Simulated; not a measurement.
# LuAs (zincblende): the equilibrium volume

Aim: the volume at which the pressure of LuAs (zincblende) vanishes. The start comes from a prototype table, not from a measured structure.

Method: DFT PBE, scalar-relativistic, plane waves, PAW.

2 further runs of the same task are left out: 1 that didn't finish, 1 set aside as unsound or not needed.

## (1) Starting point

Symmetry: F-43m, No. 216, cubic system. The conventional cell has a = 6.276 Å, b = 6.276 Å, c = 6.276 Å, α = 90.00°, β = 90.00°, γ = 90.00°. Lu (site symmetry -43m) is surrounded by 4 As at 2.72 Å. Around As (site symmetry -43m) lie 4 Lu at 2.72 Å.

Structure file:

```cif
data_structure
_symmetry_space_group_name_H-M 'P 1'
_symmetry_Int_Tables_number 1
_cell_length_a 4.4377
_cell_length_b 4.4377
_cell_length_c 4.4377
_cell_angle_alpha 60.000
_cell_angle_beta 60.000
_cell_angle_gamma 60.000
_cell_volume 61.80
loop_
_atom_site_label
_atom_site_type_symbol
_atom_site_fract_x
_atom_site_fract_y
_atom_site_fract_z
_atom_site_occupancy
Lu1 Lu 0.00000 0.00000 0.00000 1
As1 As 0.25000 0.25000 0.25000 1
```

## (2) The first run

Contents of input.yaml:

```yaml
crystal:
  lattice:
    - [0.0, 3.1379449011, 3.1379449011]
    - [3.1379449011, 0.0, 3.1379449011]
    - [3.1379449011, 3.1379449011, 0.0]
  atoms:
    - { symbol: Lu, position: [0.0, 0.0, 0.0] }
    - { symbol: As, position: [0.25, 0.25, 0.25] }
basis:
  ecutwfc: 420
  ecutrho_ratio: 4
kpoints:
  mp_grid: { grid: [10, 10, 10] }
hamiltonian:
  xc: pbe
scf:
  occupations: { method: gaussian, width: 0.05 }
output:
  forces: true
  stress: true
  eigenvalues: true
```

On the command line:

```
$ dft run input.yaml --threads 2 --pin off --max-ram 2662MiB --backend cpu --events-out ev --progress --plain --runs-dir out
```

The log of the run, shortened:

```text
Warning: RAYON_NUM_THREADS=2 ignored (pool sized by the plan → 2); use --threads N
[...]
Pseudopotentials: kind: paw
Pseudopotential: Lu, paw, valence charge 25, recommended cutoff 420 eV (normal), Lu.paw
Pseudopotential: As, paw, valence charge 15, recommended cutoff 420 eV (normal), As.paw
Functional definition: PBE
[...]
Crystal: 2 atoms, lattice volume = 61.797 Å³
Basis set: ecut = 420 eV, 1243 PW (Γ), exchange–correlation on 60×60×60 points (8 copies of the dense FFT grid, shifted against one another)
Bands: 24, of which v1, the nominal top of the filled ones, is band 20 counted from 1 (19 counted from 0)
Symmetry: 24 space group operations
Space group: F-43m (ITA 216), of the structure as read, at distance tolerance 4.0e-5 Å
k-points: 47 of 1000 (time reversal used)
[...]
SCF iter   1: F=—  HF=-19590.408627 eV  |F-HF|=—  |Δ(HF+E_count)|=         —  Δρ=1.82e-3  dr2=2.67e-3  ethr=1.77e-3  ⟨swp⟩=5.1  Hψ=5583  notcnv=0
[...]
SCF iter   6: F=-19590.407999 eV  HF=-19590.407999 eV  |F-HF|=2.21e-8  |Δ(HF+E_count)|=   4.07e-7  Δρ=1.42e-5  dr2=7.64e-8  ethr=2.50e-10  ⟨swp⟩=7.8  Hψ=8400  notcnv=0
[...]
SCF converged after 6 iterations
Free energy (F): -19590.407999 eV
[...]
E sigma→0 (E₀):  -19590.407999 eV
Fermi energy:    8.810113 eV
[...]
--- Forces (eV/Å), atoms counted from 1 ---
  atom   1  Lu     0.00000000    -0.00000000    -0.00000000
  atom   2  As    -0.00000000     0.00000000     0.00000000
[...]
--- Stress (GPa, compression-positive) ---
        1.958733      -0.000000      -0.000000
        0.000000       1.958733       0.000000
       -0.000000       0.000000       1.958733
  P = ⅓ Tr σ = 1.9587 GPa (19.587 kbar)
--- Band table (eV; the first three rows and the last of 47) ---
  k-point 0: bands = ["-47.2718", "-25.1046", "-25.1046", "-25.1046", "-25.0921", "-25.0921", "-17.9496", "-17.9496", "-17.9496", "-1.5023", "3.9769", "3.9769", "3.9769", "4.0082", "4.0082", "4.0082", "4.0132", "7.3343", "7.3343", "7.3343", "10.6353", "11.7363", "11.7363", "15.5945"]
[...]
```

It took 5 s on 2 threads of Arm Neoverse V1, shared host; peak memory 0.39 GiB.

In short: volume 30.898 Å³/atom, pressure 1.96 GPa, mesh gap 1.63 eV.

## (3) Volume 31.302 Å³/atom

Changes to input.yaml since step 2:

```diff
@@ -2,5 +2,5 @@
   lattice:
-    - [0.0, 3.1379449011, 3.1379449011]
-    - [3.1379449011, 0.0, 3.1379449011]
-    - [3.1379449011, 3.1379449011, 0.0]
+    - [0.0, 3.151544531, 3.151544531]
+    - [3.151544531, 0.0, 3.151544531]
+    - [3.151544531, 3.151544531, 0.0]
   atoms:
```

On the command line:

```
$ dft run input.yaml --threads 2 --pin off --max-ram 2662MiB --backend cpu --events-out ev --progress --plain --runs-dir out
```

The log of the run, shortened:

```text
Warning: RAYON_NUM_THREADS=2 ignored (pool sized by the plan → 2); use --threads N
[...]
Pseudopotentials: kind: paw
Pseudopotential: Lu, paw, valence charge 25, recommended cutoff 420 eV (normal), Lu.paw
Pseudopotential: As, paw, valence charge 15, recommended cutoff 420 eV (normal), As.paw
Functional definition: PBE
[...]
Crystal: 2 atoms, lattice volume = 62.604 Å³
Basis set: ecut = 420 eV, 1243 PW (Γ), exchange–correlation on 60×60×60 points (8 copies of the dense FFT grid, shifted against one another)
Bands: 24, of which v1, the nominal top of the filled ones, is band 20 counted from 1 (19 counted from 0)
Symmetry: 24 space group operations
Space group: F-43m (ITA 216), of the structure as read, at distance tolerance 4.0e-5 Å
k-points: 47 of 1000 (time reversal used)
[...]
SCF iter   1: F=—  HF=-19590.416529 eV  |F-HF|=—  |Δ(HF+E_count)|=         —  Δρ=1.83e-3  dr2=2.67e-3  ethr=1.77e-3  ⟨swp⟩=5.2  Hψ=5561  notcnv=0
[...]
SCF iter   6: F=-19590.415963 eV  HF=-19590.415963 eV  |F-HF|=2.55e-8  |Δ(HF+E_count)|=   4.08e-7  Δρ=1.31e-5  dr2=6.33e-8  ethr=2.50e-10  ⟨swp⟩=7.7  Hψ=8593  notcnv=0
[...]
SCF converged after 6 iterations
Free energy (F): -19590.415963 eV
[...]
E sigma→0 (E₀):  -19590.415963 eV
Fermi energy:    8.661505 eV
[...]
--- Forces (eV/Å), atoms counted from 1 ---
  atom   1  Lu     0.00000000    -0.00000000    -0.00000000
  atom   2  As    -0.00000000     0.00000000    -0.00000000
[...]
--- Stress (GPa, compression-positive) ---
        1.210678       0.000000       0.000000
        0.000000       1.210678       0.000000
       -0.000000       0.000000       1.210678
  P = ⅓ Tr σ = 1.2107 GPa (12.107 kbar)
--- Band table (eV; the first three rows and the last of 47) ---
  k-point 0: bands = ["-47.4661", "-25.2590", "-25.2590", "-25.2590", "-25.2471", "-25.2471", "-18.1397", "-18.1397", "-18.1397", "-1.6163", "3.7860", "3.7860", "3.7860", "3.8159", "3.8159", "3.8159", "3.8219", "7.1991", "7.1991", "7.1991", "10.4310", "11.5662", "11.5662", "15.3852"]
[...]
```

Wall time 5.1 s (2 threads of Arm Neoverse V1, shared host); peak memory 0.39 GiB.

In short: volume 31.302 Å³/atom, pressure 1.21 GPa, gap on the mesh 1.64 eV.

## (4) Stepping to 32.022 Å³/atom

Changes to input.yaml since step 3:

```diff
@@ -2,5 +2,5 @@
   lattice:
-    - [0.0, 3.151544531, 3.151544531]
-    - [3.151544531, 0.0, 3.151544531]
-    - [3.151544531, 3.151544531, 0.0]
+    - [0.0, 3.1755321148, 3.1755321148]
+    - [3.1755321148, 0.0, 3.1755321148]
+    - [3.1755321148, 3.1755321148, 0.0]
   atoms:
```

On the command line:

```
$ dft run input.yaml --threads 2 --pin off --max-ram 2662MiB --backend cpu --events-out ev --progress --plain --runs-dir out
```

The log of the run, shortened:

```text
Warning: RAYON_NUM_THREADS=2 ignored (pool sized by the plan → 2); use --threads N
[...]
Pseudopotentials: kind: paw
Pseudopotential: Lu, paw, valence charge 25, recommended cutoff 420 eV (normal), Lu.paw
Pseudopotential: As, paw, valence charge 15, recommended cutoff 420 eV (normal), As.paw
Functional definition: PBE
[...]
Crystal: 2 atoms, lattice volume = 64.044 Å³
Basis set: ecut = 420 eV, 1243 PW (Γ), exchange–correlation on 64×64×64 points (8 copies of the dense FFT grid, shifted against one another)
Bands: 24, of which v1, the nominal top of the filled ones, is band 20 counted from 1 (19 counted from 0)
Symmetry: 24 space group operations
Space group: F-43m (ITA 216), of the structure as read, at distance tolerance 4.0e-5 Å
k-points: 47 of 1000 (time reversal used)
[...]
SCF iter   1: F=—  HF=-19590.421660 eV  |F-HF|=—  |Δ(HF+E_count)|=         —  Δρ=1.84e-3  dr2=2.67e-3  ethr=1.77e-3  ⟨swp⟩=5.3  Hψ=5598  notcnv=0
[...]
SCF iter   6: F=-19590.421230 eV  HF=-19590.421230 eV  |F-HF|=2.40e-8  |Δ(HF+E_count)|=   6.31e-8  Δρ=9.43e-6  dr2=4.41e-8  ethr=2.50e-10  ⟨swp⟩=7.9  Hψ=8656  notcnv=0
[...]
SCF converged after 6 iterations
Free energy (F): -19590.421230 eV
[...]
E sigma→0 (E₀):  -19590.421230 eV
Fermi energy:    8.405663 eV
[...]
--- Forces (eV/Å), atoms counted from 1 ---
  atom   1  Lu     0.00000000    -0.00000000     0.00000000
  atom   2  As    -0.00000000     0.00000000    -0.00000000
[...]
--- Stress (GPa, compression-positive) ---
       -0.015640       0.000000      -0.000000
        0.000000      -0.015640       0.000000
       -0.000000       0.000000      -0.015640
  P = ⅓ Tr σ = -0.0156 GPa (-0.156 kbar)
--- Band table (eV; the first three rows and the last of 47) ---
  k-point 0: bands = ["-47.8030", "-25.5265", "-25.5265", "-25.5265", "-25.5155", "-25.5155", "-18.4694", "-18.4694", "-18.4694", "-1.8130", "3.4548", "3.4548", "3.4548", "3.4825", "3.4825", "3.4825", "3.4900", "6.9659", "6.9659", "6.9659", "10.0779", "11.2717", "11.2717", "15.0214"]
[...]
```

Run time: 5.2 s. Hardware: 2 threads of Arm Neoverse V1, shared host; peak memory 0.39 GiB.

This gives: volume 32.022 Å³/atom, pressure -0.02 GPa, mesh gap 1.67 eV.

## (5) The way to zero pressure

```
step  level      mesh  relaxed  volume (Å³/atom)  pressure (GPa)
   2    PBE  10×10×10  nothing            30.898            1.96
   3    PBE  10×10×10  nothing            31.302            1.21
   4    PBE  10×10×10  nothing            32.022           -0.02
```

The cell before and after:

| cell as typed | before | after | change |
| --- | --- | --- | --- |
| a (Å) | 4.438 | 4.491 | +1.2 % |
| b (Å) | 4.438 | 4.491 | +1.2 % |
| c (Å) | 4.438 | 4.491 | +1.2 % |
| volume (Å³/atom) | 30.898 | 32.022 | +3.6 % |
| shortest distance (Å) | 2.718 | 2.750 | +1.2 % |
| space group | F-43m | F-43m | same |

## (6) Outcome

| quantity | value |
| --- | --- |
| volume | 32.022 Å³/atom |
| pressure | -0.02 GPa |
| conventional cell | a = 6.351 Å, b = 6.351 Å, c = 6.351 Å, α = 90.00°, β = 90.00°, γ = 90.00° |
| gap on the mesh | 1.67 eV |

**Reading.** Over the 3 runs shown the cell moved from 30.90 to 32.02 Å³/atom, a change of +3.6 %, where the pressure is zero within 0.02 GPa. Spin–orbit coupling is left out, though the cell holds Lu; it splits the 4f levels.

The gaps are Kohn-Sham values of a semilocal functional, not quasiparticle or optical gaps. Such gaps usually fall short of the measured ones.
